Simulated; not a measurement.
**HP: atomisation energy from a Python script**

How much energy holds HP together? Wanted for HP: an atomisation energy.

All numbers are computed with an electronic-structure code, driven from Python. Level of theory: CCSD(T)/aug-cc-pVDZ.

## 1. The structure

Bond lengths: P1–H2 1.385 Å.

The script reads hp.xyz:

```xyz
2

P     0.00000    0.00000    0.00000
H     0.00000    0.00000    1.38500
```

## 2. Script

The input, tae.py:

```python
from collections import Counter

import dft as az


def single_point(molecule, charge=0, unpaired=0):
    calc = (
        molecule.calculation()
        .basis(gaussian='aug-cc-pVDZ')
        .correlation('CCSD(T)')
    )
    if charge:
        calc = calc.charge(charge)
    if unpaired:
        calc = calc.spin('collinear', total=unpaired)
    report = calc.run().report
    if report['published_state_doubts']:
        print('  doubts:', report['published_state_doubts'])
    return report['free_energy_ev']


def main() -> None:
    hp = az.Crystal.molecule_from_extxyz('hp.xyz')

    unpaired = {'P': 3, 'H': 1}
    counts = Counter(site.symbol for site in hp.cartesian_sites)
    atom_energy = {s: single_point(az.Crystal.molecule().atom(s, (0, 0, 0)), 0, unpaired[s]) for s in counts}
    whole = single_point(hp, 0, 2)
    for s, e in atom_energy.items():
        print(f'{s:2s} x{counts[s]}  {e:14.5f} eV')
    print(f'HP: {whole:.5f} eV')
    split = sum(counts[s] * e for s, e in atom_energy.items()) - whole
    print(f'atomisation energy (no zero-point term): {23.060548 * split:.1f} kcal/mol, {split / sum(counts.values()):.3f} eV an atom')


if __name__ == '__main__':
    main()
```

## 3. Running it

Run with:

```
> python tae.py
```

Standard output:

```text
P  x1     -9273.55055 eV
H  x1       -13.58758 eV
HP: -9289.94935 eV
atomisation energy (no zero-point term): 64.8 kcal/mol, 1.406 eV an atom
```

It took 1.1 s on 1 thread of Arm Neoverse V1, shared host; peak memory 0.15 GiB.

## 4. What each run gave

The 3 runs, in the order started:

```
run  system  unpaired or total moment  energy (eV)  <S²>  iterations in all  CPU time (s)
  1       P                         3   -9273.5505  3.75                 14          0.21
  2       H                         1     -13.5876  0.75                 14          0.07
  3      HP                         2   -9289.9494  2.02                 16          0.41
```

Totals carry meaning only in balanced differences at one level of theory.

## 5. Summary of results

```
                         quantity          value
atomisation energy, no zero point  64.8 kcal/mol
                    runs compared              3
```

What this shows: 64.8 kcal/mol from the electronic energies, without the zero-point term. Caveats:
- The geometry is a force-field or estimated start, not a minimum of this method, and the basis set is short of its limit. All parts are taken at fixed geometry, without zero-point energy.
- The run takes the species as open-shell (spin multiplicity 3), which needn't be its ground state.
- In double-zeta sets correlated atomisation energies come out some 10 to 15 % low.
- For Al to Cl the sets with a tight d function, cc-pV(X+d)Z, are usual.
